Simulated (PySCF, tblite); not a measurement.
**C4H8BNO2: geometry, infrared bands and NMR shifts**

Aim: predict the infrared bands and NMR shifts of C4H8BNO2 (`CCOB(C#N)OC`).

Computed with tblite 0.8.0 and PySCF 2.14.0, with density-fitted response routines of our own, on a single molecule in the gas phase. Atoms count from 0, in the outputs and in this text.

### 1 Starting geometry

16 atoms, charge 0, multiplicity 1; geometry from: force field or distance geometry start.

Bonds of the start (Å): C0–C1 1.52, C1–O2 1.41, O2–B3 1.46, B3–C4 1.54, C4–N5 1.16, B3–O6 1.45, O6–C7 1.40, C0–H8 1.12, C0–H9 1.11, C0–H10 1.11, C1–H11 1.12, C1–H12 1.13, C7–H13 1.12, C7–H14 1.13, C7–H15 1.09.

### 2 Relaxing the molecule with GFN2-xTB

What the job is given:

```
{"job": {"kind": "relax", "xc": "GFN2-xTB", "basis": "xTB"}, "charge": 0, "multiplicity": 1}
C     -2.889900     0.303800    -0.196700
C     -1.536500     0.351200     0.490200
O     -0.683700    -0.372600    -0.362000
B      0.635900    -0.351600     0.252200
C      1.368000    -1.678400     0.526200
N      1.924700    -2.677500     0.727400
O      1.437200     0.847000     0.068500
C      2.779300     0.463100     0.161100
H     -3.016800    -0.708500    -0.648000
H     -3.657000     0.541700     0.573400
H     -2.833300     1.033600    -1.028700
H     -1.193700     1.411800     0.629000
H     -1.567500    -0.120200     1.513800
H      2.875700    -0.071300     1.138100
H      2.899800    -0.282600    -0.676000
H      3.450100     1.319500     0.087600
```

The run is started by

```sh
$ OMP_NUM_THREADS=1 python probes_run.py task.json out
```

This one command runs all jobs of the session in turn.

The log of the run:

```text
step      E/eV     max force
  0    -677.59710    3.508
  1    -677.95756    5.766
  2    -677.81323    4.959
  3    -678.27221    1.307
  4    -678.33149    0.609
  5    -678.42214    1.344
  6    -678.49487    1.151
  7    -678.59780    1.145
  8    -678.67029    1.600
  9    -678.73394    1.033
 10    -678.78076    0.637
 11    -678.80598    0.431
 12    -678.82369    0.405
 13    -678.83475    0.372
 14    -678.84570    0.460
 15    -678.85796    0.343
 16    -678.87179    0.420
 17    -678.88762    0.351
 18    -678.90604    0.318
 19    -678.92580    0.431
 20    -678.94738    0.441
 21    -678.96961    0.408
 22    -678.99369    0.532
 23    -679.01432    0.330
 24    -679.01296    2.119
 25    -679.03595    0.304
 26    -679.04305    0.249
 27    -679.06066    0.449
 28    -679.06711    0.260
 29    -679.08221    0.388
 30    -679.09427    0.341
 31    -679.10740    0.299
 32    -679.11624    0.542
 33    -679.12222    0.441
 34    -679.12737    0.150
 35    -679.13180    0.144
 36    -679.13417    0.112
 37    -679.13660    0.144
 38    -679.13849    0.153
 39    -679.14057    0.170
 40    -679.14219    0.135
 41    -679.14320    0.077
 42    -679.14401    0.077
 43    -679.14518    0.121
 44    -679.14691    0.187
 45    -679.14904    0.191
 46    -679.15105    0.119
 47    -679.15298    0.108
 48    -679.15536    0.113
 49    -679.15865    0.138
 50    -679.16231    0.148
 51    -679.16550    0.209
 52    -679.16825    0.291
 53    -679.17019    0.383
 54    -679.17359    0.372
 55    -679.17646    0.214
 56    -679.17866    0.101
 57    -679.18001    0.108
 58    -679.18143    0.075
 59    -679.18269    0.085
 60    -679.18378    0.103
 61    -679.18493    0.113
 62    -679.18609    0.099
 63    -679.18801    0.118
 64    -679.18915    0.124
 65    -679.19093    0.145
 66    -679.19193    0.116
 67    -679.19220    0.120
 68    -679.19272    0.169
 69    -679.19292    0.055
 70    -679.19326    0.034
 71    -679.19349    0.037
 72    -679.19367    0.041
 73    -679.19395    0.040
 74    -679.19424    0.038
 75    -679.19449    0.030
 76    -679.19463    0.025
 77    -679.19471    0.022
 78    -679.19476    0.027
 79    -679.19481    0.024
 80    -679.19485    0.014
 81    -679.19489    0.012
 82    -679.19492    0.013
 83    -679.19494    0.019
 84    -679.19497    0.019
 85    -679.19499    0.017
 86    -679.19501    0.012
 87    -679.19504    0.014
 88    -679.19507    0.013
 89    -679.19510    0.013
 90    -679.19513    0.014
 91    -679.19516    0.014
 92    -679.19520    0.016
 93    -679.19526    0.022
 94    -679.19533    0.028
 95    -679.19541    0.034
 96    -679.19550    0.035
 97    -679.19561    0.030
 98    -679.19571    0.025
 99    -679.19578    0.021
100    -679.19581    0.020
101    -679.19583    0.020
102    -679.19586    0.021
103    -679.19590    0.019
104    -679.19594    0.012
105    -679.19596    0.013
106    -679.19598    0.018
107    -679.19601    0.021
108    -679.19604    0.021
109    -679.19608    0.018
110    -679.19611    0.014
111    -679.19615    0.018
112    -679.19622    0.023
113    -679.19638    0.034
114    -679.19670    0.056
115    -679.19715    0.071
116    -679.19748    0.136
117    -679.19876    0.078
118    -679.19949    0.068
119    -679.20063    0.069
120    -679.20098    0.125
121    -679.20158    0.041
122    -679.20185    0.049
123    -679.20230    0.069
124    -679.20264    0.050
125    -679.20310    0.064
126    -679.20362    0.047
127    -679.20370    0.125
128    -679.20435    0.046
129    -679.20477    0.033
130    -679.20545    0.063
131    -679.20585    0.049
132    -679.20656    0.042
133    -679.20676    0.082
134    -679.20655    0.075
135    -679.20727    0.054
136    -679.20744    0.033
137    -679.20760    0.041
138    -679.20774    0.020
139    -679.20781    0.046
140    -679.20795    0.022
141    -679.20804    0.017
142    -679.20811    0.016
143    -679.20813    0.010
144    -679.20814    0.022
145    -679.20815    0.005
```

Step by step: (not every step is listed) (the energy doesn't fall at every step)

```csv
step,energy from step 0 (eV),largest force (eV/Å)
0,0.0000,3.5081
1,-0.3605,5.7656
2,-0.2161,4.9591
3,-0.6751,1.3071
4,-0.7344,0.6086
5,-0.8250,1.3439
6,-0.8978,1.1514
7,-1.0007,1.1448
8,-1.0732,1.6004
21,-1.3725,0.4079
34,-1.5303,0.1496
47,-1.5559,0.1080
60,-1.5867,0.1033
73,-1.5969,0.0399
86,-1.5979,0.0124
99,-1.5987,0.0206
112,-1.5991,0.0228
125,-1.6060,0.0639
138,-1.6106,0.0196
140,-1.6109,0.0223
141,-1.6109,0.0165
142,-1.6110,0.0163
143,-1.6110,0.0104
144,-1.6110,0.0217
145,-1.6111,0.0051
```

Close pairs (by a distance rule), those that changed most:

```csv
bond,before (Å),after (Å),change (Å)
O2–B3,1.456,1.340,-0.115
B3–O6,1.453,1.354,-0.099
C7–H14,1.128,1.093,-0.035
C1–H12,1.127,1.096,-0.031
C1–H11,1.123,1.094,-0.029
C0–H8,1.116,1.087,-0.029
C0–H9,1.113,1.087,-0.026
C7–H13,1.118,1.093,-0.025
```

The next job starts from the end point, and lists it.

### 3 Harmonic vibrations with GFN2-xTB

What the job is given:

```
{"job": {"kind": "ir", "xc": "GFN2-xTB", "basis": "xTB"}, "charge": 0, "multiplicity": 1}
C     -2.626308     0.428448    -0.276324
C     -1.569660     0.295520     0.812703
O     -0.731908    -0.813952     0.541536
B      0.588259    -0.723265     0.328202
C      1.322267    -2.059007     0.022078
N      1.897070    -3.023471    -0.209986
O      1.235890     0.464594     0.386268
C      2.617022     0.640715     0.190595
H     -3.200559    -0.491383    -0.351494
H     -3.297139     1.249724    -0.039308
H     -2.153474     0.620610    -1.236394
H     -0.971733     1.209338     0.882692
H     -2.046787     0.103662     1.780495
H      3.030125     1.134132     1.073464
H      3.131984    -0.309897     0.031938
H      2.767353     1.283174    -0.680392
```

The log of the run:

```text
mode    cm-1     km/mol
  1     -19.1      0.15
  2      70.2      0.04
  3      86.4      0.46
  4     116.1      4.51
  5     145.7      4.87
  6     160.4      4.09
  7     213.9      0.82
  8     261.4     19.14
  9     300.7      2.62
 10     399.2      8.40
 11     444.7      4.65
 12     533.1      9.31
 13     575.0     46.33
 14     668.7      1.85
 15     832.5      4.59
 16     919.1      5.68
 17    1041.0     78.43
 18    1074.5      3.32
 19    1100.9     14.70
 20    1136.1      1.21
 21    1140.6     20.78
 22    1154.9     22.82
 23    1237.3    165.36
 24    1253.8    124.40
 25    1296.2    525.17
 26    1340.5    111.97
 27    1398.7      4.14
 28    1416.2     16.50
 29    1466.4      2.85
 30    1470.2      3.33
 31    1474.2      7.90
 32    1477.2      3.76
 33    1494.0      3.43
 34    2369.9     21.08
 35    2921.0     36.62
 36    2944.2     29.66
 37    2962.5     25.02
 38    2964.5     24.68
 39    2974.8     30.34
 40    3042.7     25.89
 41    3046.6     24.94
 42    3050.0     23.72
```

The strongest bands and the atoms that carry them (share of the mass-weighted mode):

```csv
cm⁻¹,km/mol,atoms
575,46.3,"B3 66 %, C4 22 %"
1041,78.4,"B3 30 %, C7 27 %, O6 23 %"
1237,165.4,"B3 34 %, O6 21 %"
1254,124.4,"H12 32 %, H11 21 %, O6 12 %, B3 12 %"
1296,525.2,"B3 38 %, H11 24 %, O2 21 %"
1340,112.0,"H12 32 %, H11 25 %, B3 14 %, C1 10 %"
2921,36.6,H12 86 %
2975,30.3,"H13 55 %, H15 34 %"
```

### 4 Nuclear shieldings: PBE0/pcSseg-1

The job, as its differences from that of step 3:

```diff
@@ -1,2 +1,2 @@
-{"job": {"kind": "ir", "xc": "GFN2-xTB", "basis": "xTB"}, "charge": 0, "multiplicity": 1}
+{"job": {"kind": "nmr", "xc": "PBE0", "basis": "pcSseg-1"}, "charge": 0, "multiplicity": 1}
 C     -2.626308     0.428448    -0.276324
```

Method: GIAO PBE0/pcSseg-1 NMR shielding, non-relativistic, gas phase.

The log of the run:

```text
coarse grid: 13624 points
cycle   1  E = -386.7014299694  dE =  9.952e-01  |g| = 7.873e-01  |ddm| = 3.391e+00
cycle   2  E = -386.5324547272  dE =  1.690e-01  |g| = 1.240e+00  |ddm| = 1.172e+00
cycle   3  E = -386.8097941880  dE = -2.773e-01  |g| = 1.986e-01  |ddm| = 7.376e-01
cycle   4  E = -386.8163598486  dE = -6.566e-03  |g| = 9.841e-02  |ddm| = 1.518e-01
cycle   5  E = -386.8183382153  dE = -1.978e-03  |g| = 1.755e-02  |ddm| = 5.821e-02
cycle   6  E = -386.8184022635  dE = -6.405e-05  |g| = 4.435e-03  |ddm| = 1.364e-02
cycle   7  E = -386.8184061950  dE = -3.932e-06  |g| = 1.472e-03  |ddm| = 3.624e-03
final grid: 132424 points
cycle   8  E = -386.8843736843  dE = -3.143e-05  |g| = 1.311e-02  |ddm| = 2.419e-02
cycle   9  E = -386.8843400770  dE =  3.361e-05  |g| = 1.911e-02  |ddm| = 1.682e-02
cycle  10  E = -386.8844048066  dE = -6.473e-05  |g| = 2.209e-03  |ddm| = 1.049e-02
cycle  11  E = -386.8844058098  dE = -1.003e-06  |g| = 6.832e-04  |ddm| = 1.536e-03
cycle  12  E = -386.8844058992  dE = -8.947e-08  |g| = 1.791e-04  |ddm| = 4.347e-04
cycle  13  E = -386.8844059054  dE = -6.110e-09  |g| = 5.759e-05  |ddm| = 1.315e-04
cycle  14  E = -386.8844059060  dE = -5.964e-10  |g| = 2.209e-05  |ddm| = 4.614e-05
converged SCF energy = -386.8844059060

GIAO shielding tensors (ppm)
atom      isotropic    diamagn.    paramagn.     s11        s22        s33       span
  0 C      166.974     247.802     -80.829    149.097    166.153    185.671     36.574
  1 C      123.744     244.850    -121.106     87.948    116.097    167.189     79.241
  2 O      185.595     396.241    -210.646     46.531    195.155    315.099    268.568
  3 B       84.998     199.106    -114.108     62.143     87.124    105.727     43.584
  4 C       63.355     262.965    -199.610    -51.674    -46.855    288.594    340.268
  5 N      -79.006     338.937    -417.943   -275.193   -251.874    290.050    565.243
  6 O      221.055     399.008    -177.953     33.382    278.097    351.687    318.305
  7 C      129.502     241.523    -112.021    101.728    103.492    183.285     81.558
  8 H       30.068      28.788       1.280     26.417     28.204     35.583      9.167
  9 H       30.699      27.850       2.848     26.794     27.594     37.708     10.914
 10 H       30.553      31.115      -0.562     26.731     29.601     35.326      8.596
 11 H       26.936      32.011      -5.075     21.669     29.161     29.976      8.307
 12 H       27.763      29.158      -1.395     22.760     27.437     33.091     10.332
 13 H       27.650      27.120       0.530     23.604     25.523     33.823     10.219
 14 H       27.173      27.930      -0.757     23.398     27.230     30.891      7.493
 15 H       27.657      28.191      -0.534     23.611     25.596     33.765     10.154
```

It took 37 s on 1 thread of Arm Neoverse N1, shared host; peak memory 0.78 GiB.

The references, computed at this level on geometries of the same kind, shield at (ppm): ¹H TMS 31.72, ¹³C TMS 186.9, ¹⁵N NH3 267.7, ¹⁷O H2O 336.1, ¹¹B BF3·OEt2 100.1. Their shielding less the atom's gives the shift. The references are single molecules in the gas phase, so shifts against H2O, NH3, PH3, H3PO4 or CFCl3 are not on the usual liquid scales and can be off by tens of ppm. Atoms listed in one row are averaged.

```csv
atoms,environment,σ (ppm),δ (ppm),δ scaled to CDCl3
C4,nitrile carbon,63.4,123.6,118.7
C1,sp3 CH2 bonded to O,123.7,63.2,59.7
C7,methyl carbon bonded to O,129.5,57.4,54.1
C0,methyl carbon,167.0,20.0,17.6
"H11, H12",hydrogen on an sp3 CH2 bonded to O,27.35,4.37,4.22
"H13, H14, H15",hydrogen on a methyl carbon bonded to O,27.49,4.22,4.09
"H8, H9, H10",hydrogen on a methyl carbon,30.44,1.28,1.31
O2,"oxygen bonded to C, B",185.6,150.5,–
O6,"oxygen bonded to C, B",221.1,115.0,–
B3,"boron bonded to C, 2 O",85.0,15.1,–
N5,nitrile nitrogen,-79.0,346.7,–
```

The scaled column applies a straight-line fit of computed shieldings to shifts measured in CDCl3 (root-mean-square error 0.16 ppm for H, 1.9 ppm for C).

The run also stored atomic charges by several schemes (e):

```csv
atoms,Mulliken,IAO,Hirshfeld,ESP fit
C0,-0.29,-0.43,-0.12,-0.40
C1,0.02,-0.04,0.02,0.50
O2,-0.48,-0.38,-0.16,-0.54
B3,0.66,0.45,0.27,0.50
C4,-0.12,0.01,0.00,0.23
N5,-0.22,-0.20,-0.20,-0.42
O6,-0.50,-0.39,-0.16,-0.25
C7,-0.03,-0.20,-0.02,-0.24
```

Mayer bond orders: C0–C1 1.07, C1–O2 0.84, O2–B3 1.24, B3–C4 0.86, C4–N5 2.93, B3–O6 1.17, O6–C7 0.88.

### 5 Outcome

| quantity | value |
| --- | --- |
| strongest single infrared mode (GFN2-xTB) | 1296 cm⁻¹, 525 km/mol |
| zero-point energy (GFN2-xTB) | 77.2 kcal/mol |
| ¹³C shifts against TMS (PBE0/pcSseg-1) | 123.6, 63.2, 57.4, 20.0 ppm |
| ¹H shifts against TMS (PBE0/pcSseg-1, means over atoms taken as alike) | 4.37, 4.22, 1.28 ppm |
| ¹⁷O shifts against H2O (PBE0/pcSseg-1) | 150.5, 115.0 ppm |
| ¹¹B shifts against BF3·OEt2 (PBE0/pcSseg-1) | 15.1 ppm |
| ¹⁵N shifts against NH3 (PBE0/pcSseg-1) | 346.7 ppm |

**Reading.** The optimisation took 145 steps and gained 1.611 eV; among the close pairs (by a distance rule), O2–B3 changed most, from 1.456 to 1.340 Å. The lowest mode is slightly imaginary (19i cm⁻¹), a soft motion within the noise of the Hessian, so the minimum is not strictly shown. The strongest single mode, at 1296 cm⁻¹, has its largest shares on B3, H11 and O2 (the list is cut at 3 atoms). Unscaled tight-binding wavenumbers are off by several per cent, some by more. Its intensities can rank the bands wrongly. C4 (nitrile carbon) lies farthest downfield among carbon, at 123.6 ppm; typical of a nitrile. The most deshielded hydrogen is H11, H12 (mean) (hydrogen on an sp3 CH2 bonded to O), at 4.37 ppm: its carbon carries O, an electronegative neighbour. At PBE0/pcSseg-1: The largest span, 565 ppm, is at N5, where the paramagnetic term is -418 ppm.
